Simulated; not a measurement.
# C₄H₁₀Si: energies up the ladder, part 2 of 2

Aim: energies up the ladder, for C₄H₁₀Si, with the cost of each level.

Gaussian bases. The steps go on from the part before.

## (6) Single point, PBE-D4/def2-TZVPP

Input file input.yaml:

```yaml
crystal:
  periodic: [false, false, false]
  atoms:
    - { symbol: Si, position_ang: [1.71704337, -0.47679794, -0.01586921] }
    - { symbol: C, position_ang: [0.07718796, 0.33805304, 0.36194883] }
    - { symbol: C, position_ang: [-1.15160769, -0.55167031, 0.68676357] }
    - { symbol: C, position_ang: [-2.02536047, 0.42659471, -0.11788003] }
    - { symbol: C, position_ang: [-0.74895862, 0.94842276, -0.80080528] }
    - { symbol: H, position_ang: [2.26829689, -1.16642301, 1.18396488] }
    - { symbol: H, position_ang: [1.52127314, -1.49020515, -1.09072964] }
    - { symbol: H, position_ang: [2.72052345, 0.51834138, -0.48682068] }
    - { symbol: H, position_ang: [0.20690006, 1.08589491, 1.15119568] }
    - { symbol: H, position_ang: [-1.39245075, -0.71105014, 1.73875593] }
    - { symbol: H, position_ang: [-1.08679505, -1.52666556, 0.19543484] }
    - { symbol: H, position_ang: [-2.46659707, 1.1874893, 0.52998213] }
    - { symbol: H, position_ang: [-2.81006965, 0.00909878, -0.75129584] }
    - { symbol: H, position_ang: [-0.56130406, 0.43112598, -1.74601132] }
    - { symbol: H, position_ang: [-0.65883152, 2.02211128, -0.97158389] }
basis:
  gaussian: { orbitals: def2-TZVPP }
hamiltonian:
  xc: pbe
  dispersion: d4
```

On the command line:

```bash
$ dft run input.yaml --threads 4 --pin off --max-ram 10240MiB --backend cpu --events-out ev --progress --plain --runs-dir out
```

What it wrote:

```text
Warning: RAYON_NUM_THREADS=4 ignored (pool sized by the plan → 4); use --threads N
Engine: dft, aarch64-unknown-linux-gnu
Functional definition: PBE
  parameter kappa = 0.804
  parameter beta = 0.06672455060314922
  exchange = pbe_x(kappa = kappa, mu = beta*pi^2/3)
  correlation = pbe_c(beta = beta)
1598 factors; their error is unknown
mean field evaluation 1: about -12163.1288 eV, gradient 8.1e1 eV
mean field evaluation 2: about -12101.9348 eV, gradient 1.7e2 eV
mean field evaluation 4: about -12179.3553 eV, gradient 6.9e0 eV
mean field evaluation 8: about -12179.4882 eV, gradient 2.1e-1 eV
mean field evaluation 16: about -12179.4273 eV, gradient 7.0e-4 eV
mean field -12179.42725073 eV, -447.5856959520 hartree, gradient 3.6e-5 eV, S^2 0.000000; 0 other end points of the search recorded, 0 dependent functions left out
reference -12179.42730214 eV, -447.5856978415 hartree; 24, 24 occupied and 282, 282 virtual orbitals, 1598 factors
Total energy: -12179.75151164 eV, -447.5976123206 hartree
```

Wall time 2.5 s (4 threads of Arm Neoverse V2, shared host); peak memory 0.44 GiB.

## (7) Single point, r2SCAN-D4/def2-TZVPP

input.yaml, as its differences from that of step 6:

```diff
@@ -21,3 +21,3 @@
 hamiltonian:
-  xc: pbe
+  xc: r2scan
   dispersion: d4
```

On the command line:

```bash
$ dft run input.yaml --threads 4 --pin off --max-ram 10240MiB --backend cpu --events-out ev --progress --plain --runs-dir out
```

What it wrote:

```text
Warning: RAYON_NUM_THREADS=4 ignored (pool sized by the plan → 4); use --threads N
[... 1 set-up line as earlier in the session ...]
Functional definition: r2SCAN
  parameter k0 = 0.174
  parameter k1 = 0.065
  parameter a1 = 4.9479
  exchange = r2scan_x(k0 = k0, k1 = k1, a1 = a1)
  correlation = r2scan_c
1598 factors; their error is unknown
mean field evaluation 1: about -12172.9824 eV, gradient 7.4e1 eV
mean field evaluation 2: about -12144.3716 eV, gradient 1.3e2 eV
mean field evaluation 4: about -12186.2636 eV, gradient 4.3e0 eV
mean field evaluation 8: about -12186.3190 eV, gradient 4.3e-1 eV
mean field evaluation 16: about -12186.2548 eV, gradient 1.6e-3 eV
mean field -12186.25483857 eV, -447.8366051771 hartree, gradient 3.2e-5 eV, S^2 0.000000; 0 other end points of the search recorded, 0 dependent functions left out
reference -12186.25485341 eV, -447.8366057228 hartree; 24, 24 occupied and 282, 282 virtual orbitals, 1598 factors
Total energy: -12186.33739519 eV, -447.8396390772 hartree
```

It took 4.7 s on 4 threads of Arm Neoverse V2, shared host; peak memory 0.47 GiB.

## (8) Single point, B3LYP-D4/def2-TZVPP

input.yaml, as its differences from that of step 7:

```diff
@@ -21,3 +21,3 @@
 hamiltonian:
-  xc: r2scan
+  xc: { name: B3LYP }
   dispersion: d4
```

On the command line:

```bash
$ dft run input.yaml --threads 4 --pin off --max-ram 10240MiB --backend cpu --events-out ev --progress --plain --runs-dir out
```

What it wrote:

```text
Warning: RAYON_NUM_THREADS=4 ignored (pool sized by the plan → 4); use --threads N
[... 1 set-up line as earlier in the session ...]
Functional definition: B3LYP
  parameter a0 = 0.2
  parameter ax = 0.72
  parameter ac = 0.81
  exchange = (1 - a0 - ax)*slater_x + ax*b88_x + a0*exact_x
  correlation = (1 - ac)*vwn_rpa_c + ac*lyp_c
1601 factors; their error is unknown
mean field evaluation 1: about -12178.4166 eV, gradient 7.1e1 eV
mean field evaluation 2: about -12157.9247 eV, gradient 1.1e2 eV
mean field evaluation 4: about -12190.5997 eV, gradient 3.2e0 eV
mean field evaluation 8: about -12190.6282 eV, gradient 4.9e-2 eV
mean field evaluation 16: about -12190.6011 eV, gradient 5.1e-5 eV
mean field -12190.60110082 eV, -447.9963273689 hartree, gradient 5.1e-5 eV, S^2 0.000000; 0 other end points of the search recorded, 0 dependent functions left out
reference -12190.60142142 eV, -447.9963391509 hartree; 24, 24 occupied and 282, 282 virtual orbitals, 1601 factors
Total energy: -12191.11966694 eV, -448.0153843224 hartree
```

Wall time 3.1 s (4 threads of Arm Neoverse V2, shared host); peak memory 0.68 GiB.

## (9) Single point, wB97M-V/def2-TZVPP

input.yaml, as its differences from that of step 8:

```diff
@@ -21,3 +21,2 @@
 hamiltonian:
-  xc: { name: B3LYP }
-  dispersion: d4
+  xc: { name: wB97M-V }
```

On the command line:

```bash
$ dft run input.yaml --threads 4 --pin off --max-ram 10240MiB --backend cpu --events-out ev --progress --plain --runs-dir out
```

What it wrote, shortened:

```text
Warning: RAYON_NUM_THREADS=4 ignored (pool sized by the plan → 4); use --threads N
[...]
Functional definition: wB97M-V
[...]
  gx(w, u) = 1 - cx + cx01*u + cx10*w
  gss(w, u) = css00 + css04*u^4 + css10*w + css20*w^2 + css43*w^4*u^3
  gos(w, u) = cos00 + cos10*w + (cos20 + cos21*u)*w^2 + (cos60 + cos61*u)*w^6
[...]
      + integral(e_c_pw_mod_opposite_spin*gos(b97_w_opposite, b97_u_opposite)) + vv10(b, c)
1601 factors; their error is unknown
418 factors; integrals over basis functions are off by at most 9.9e-6 eV
[...]
mean field -12186.62648387 eV, -447.8502628900 hartree, gradient 1.9e-5 eV, S^2 0.000000; 0 other end points of the search recorded, 0 dependent functions left out
reference -12186.62654200 eV, -447.8502650264 hartree; 24, 24 occupied and 282, 282 virtual orbitals, 1601 factors
Total energy: -12186.62654200 eV, -447.8502650264 hartree
```

It took 9.1 s on 4 threads of Arm Neoverse V2, shared host; peak memory 0.91 GiB.

## (10) Single point, B2PLYP/def2-TZVPP

input.yaml, as its differences from that of step 9:

```diff
@@ -21,2 +21,2 @@
 hamiltonian:
-  xc: { name: wB97M-V }
+  xc: { name: B2PLYP }
```

On the command line:

```bash
$ dft run input.yaml --threads 4 --pin off --max-ram 10240MiB --backend cpu --events-out ev --progress --plain --runs-dir out
```

What it wrote, shortened:

```text
Warning: RAYON_NUM_THREADS=4 ignored (pool sized by the plan → 4); use --threads N
[...]
Functional definition: B2PLYP
[...]
1759 factors; integrals over basis functions are off by at most 9.9e-4 eV
[...]
mean field -12174.96474134 eV, -447.4217017567 hartree, gradient 2.8e-6 eV, S^2 0.000000; 0 other end points of the search recorded, 0 dependent functions left out
9 core orbitals not correlated: weight in the atoms' cores, before any rotation towards them, 1.000 or more for the frozen orbitals, at most 0.000 for the correlated occupied ones
reference -12174.96494136 eV, -447.4217091072 hartree; 15, 15 occupied and 282, 282 virtual orbitals, 1759 factors
second order -26.91030607 eV of doubles, -0.00000000 eV of singles
Total energy: -12182.23072399 eV, -447.6887216942 hartree
```

Run time: 6.5 s. Hardware: 4 threads of Arm Neoverse V2, shared host; peak memory 0.99 GiB.

## (11) Single point, PBE0-D4/def2-TZVPP

input.yaml, as its differences from that of step 10:

```diff
@@ -21,2 +21,3 @@
 hamiltonian:
-  xc: { name: B2PLYP }
+  xc: pbe0
+  dispersion: d4
```

On the command line:

```bash
$ dft run input.yaml --threads 4 --pin off --max-ram 10240MiB --backend cpu --events-out ev --progress --plain --runs-dir out
```

What it wrote:

```text
Warning: RAYON_NUM_THREADS=4 ignored (pool sized by the plan → 4); use --threads N
[... 2 set-up lines as earlier in the session ...]
  parameter a = 0.25
[... 2 set-up lines as earlier in the session ...]
  exchange = (1 - a)*pbe_x(kappa = kappa, mu = beta*pi^2/3) + a*exact_x
[... 1 set-up line as earlier in the session ...]
1601 factors; their error is unknown
mean field evaluation 1: about -12171.1121 eV, gradient 6.5e1 eV
mean field evaluation 2: about -12159.2961 eV, gradient 9.4e1 eV
mean field evaluation 4: about -12181.1174 eV, gradient 2.4e0 eV
mean field evaluation 8: about -12181.1352 eV, gradient 3.2e-2 eV
mean field evaluation 16: about -12181.1216 eV, gradient 3.9e-5 eV
mean field -12181.12164581 eV, -447.6479638228 hartree, gradient 3.9e-5 eV, S^2 0.000000; 0 other end points of the search recorded, 0 dependent functions left out
reference -12181.12168331 eV, -447.6479652010 hartree; 24, 24 occupied and 282, 282 virtual orbitals, 1601 factors
Total energy: -12181.39467491 eV, -447.6579974570 hartree
```

Wall time 2.9 s (4 threads of Arm Neoverse V2, shared host); peak memory 0.68 GiB.

## (12) Single point, LDA/def2-TZVPP

input.yaml, as its differences from that of step 11:

```diff
@@ -21,3 +21,2 @@
 hamiltonian:
-  xc: pbe0
-  dispersion: d4
+  xc: lda
```

On the command line:

```bash
$ dft run input.yaml --threads 4 --pin off --max-ram 10240MiB --backend cpu --events-out ev --progress --plain --runs-dir out
```

What it wrote:

```text
Warning: RAYON_NUM_THREADS=4 ignored (pool sized by the plan → 4); use --threads N
[... 1 set-up line as earlier in the session ...]
Functional definition: SPW92
  exchange = slater_x
  correlation = pw_c
1598 factors; their error is unknown
mean field evaluation 1: about -12098.9446 eV, gradient 8.5e1 eV
mean field evaluation 2: about -12026.1309 eV, gradient 1.9e2 eV
mean field evaluation 4: about -12116.8609 eV, gradient 8.4e0 eV
mean field evaluation 8: about -12117.0534 eV, gradient 2.4e-1 eV
mean field evaluation 16: about -12116.9947 eV, gradient 7.7e-4 eV
mean field -12116.99470480 eV, -445.2913422075 hartree, gradient 2.7e-5 eV, S^2 0.000000; 0 other end points of the search recorded, 0 dependent functions left out
reference -12116.99475174 eV, -445.2913439324 hartree; 24, 24 occupied and 282, 282 virtual orbitals, 1598 factors
Total energy: -12116.99475174 eV, -445.2913439324 hartree
```

Wall time 1.5 s (4 threads of Arm Neoverse V2, shared host); peak memory 0.43 GiB.

## (13) Single point, PBE0-D4/def2-SVP

input.yaml, as its differences from that of step 12:

```diff
@@ -19,4 +19,5 @@
 basis:
-  gaussian: { orbitals: def2-TZVPP }
+  gaussian: { orbitals: def2-SVP }
 hamiltonian:
-  xc: lda
+  xc: pbe0
+  dispersion: d4
```

On the command line:

```bash
$ dft run input.yaml --threads 4 --pin off --max-ram 10240MiB --backend cpu --events-out ev --progress --plain --runs-dir out
```

What it wrote, shortened:

```text
Warning: RAYON_NUM_THREADS=4 ignored (pool sized by the plan → 4); use --threads N
[... 7 set-up lines as earlier in the session ...]
1408 factors; their error is unknown
mean field evaluation 1: about -12167.1841 eV, gradient 5.1e1 eV
mean field evaluation 2: about -12162.2578 eV, gradient 6.8e1 eV
mean field evaluation 4: about -12173.7900 eV, gradient 1.4e0 eV
mean field evaluation 8: about -12173.8162 eV, gradient 3.6e-2 eV
mean field -12173.81620717 eV, -447.3794939046 hartree, gradient 7.4e-5 eV, S^2 0.000000; 0 other end points of the search recorded, 0 dependent functions left out
reference -12173.81623697 eV, -447.3794949995 hartree; 24, 24 occupied and 100, 100 virtual orbitals, 1408 factors
Total energy: -12174.08922856 eV, -447.3895272555 hartree
```

Wall time 1 s (4 threads of Arm Neoverse V2, shared host); peak memory 0.23 GiB.

## (14) Single point, PBE-D4/def2-SVP

input.yaml, as its differences from that of step 13:

```diff
@@ -21,3 +21,3 @@
 hamiltonian:
-  xc: pbe0
+  xc: pbe
   dispersion: d4
```

On the command line:

```bash
$ dft run input.yaml --threads 4 --pin off --max-ram 10240MiB --backend cpu --events-out ev --progress --plain --runs-dir out
```

What it wrote, shortened:

```text
Warning: RAYON_NUM_THREADS=4 ignored (pool sized by the plan → 4); use --threads N
[... 6 set-up lines as earlier in the session ...]
1408 factors; their error is unknown
mean field evaluation 1: about -12160.5110 eV, gradient 6.5e1 eV
mean field evaluation 2: about -12132.5864 eV, gradient 1.2e2 eV
mean field evaluation 4: about -12172.0177 eV, gradient 4.2e0 eV
mean field evaluation 8: about -12172.0669 eV, gradient 2.4e-1 eV
mean field evaluation 16: about -12171.9731 eV, gradient 3.7e-4 eV
mean field -12171.97314721 eV, -447.3117627003 hartree, gradient 1.7e-5 eV, S^2 0.000000; 0 other end points of the search recorded, 0 dependent functions left out
reference -12171.97318479 eV, -447.3117640812 hartree; 24, 24 occupied and 100, 100 virtual orbitals, 1408 factors
Total energy: -12172.29739428 eV, -447.3236785603 hartree
```

Wall time 0.98 s (4 threads of Arm Neoverse V2, shared host); peak memory 0.16 GiB.

## (15) The levels compared

| level | Si1–C2 (Å) | C2–C3 (Å) | C2–C5 (Å) | rotational constants (MHz) | dipole (D) | highest frequency (cm⁻¹) | CPU time |
| --- | --- | --- | --- | --- | --- | --- | --- |
| PBE0-D4/def2-TZVP | 1.8697 | 1.5515 | 1.5515 | 9092, 2403.4, 2110.2 | 1.05 | - | 1.7 min |
| PBE0-D4/def2-SVP | 1.8822 | 1.5514 | 1.5514 | 9016.7, 2383.3, 2093.3 | 0.97 | 3149 | 49 s |

Constants are for the commonest isotopes at the equilibrium geometry; times are CPU times of the relaxations.

## (16) Total energies

| level | energy (eV) | CPU time |
| --- | --- | --- |
| PBE-D4/def2-TZVPP | -12179.7515 | 9.1 s |
| r2SCAN-D4/def2-TZVPP | -12186.3374 | 17 s |
| B3LYP-D4/def2-TZVPP | -12191.1197 | 12 s |
| wB97M-V/def2-TZVPP | -12186.6265 | 35 s |
| B2PLYP/def2-TZVPP | -12182.2307 | 25 s |
| PBE0-D4/def2-TZVPP | -12181.3947 | 11 s |
| LDA/def2-TZVPP | -12116.9948 | 5.3 s |
| PBE0-D4/def2-SVP | -12174.0892 | 3.6 s |
| PBE-D4/def2-SVP | -12172.2974 | 3.6 s |

## (17) Results

The summary covers parts 1 to 2.

| quantity | value |
| --- | --- |
| Si1–C2 at PBE0-D4/def2-SVP | 1.882 Å |
| C2–C3 at PBE0-D4/def2-SVP | 1.551 Å |
| C2–C5 at PBE0-D4/def2-SVP | 1.551 Å |
| frequencies at PBE0-D4/def2-SVP | 117 to 3149 cm⁻¹ |
| energy at PBE-D4/def2-SVP | -12172.297 eV |

In words: The Si–C distance spreads over 0.013 Å, from PBE0-D4/def2-TZVP (shortest) to PBE0-D4/def2-SVP. No mode is imaginary, so the geometry is a minimum. These totals serve in differences with atoms or fragments at the same level; alone they don't rank the methods.
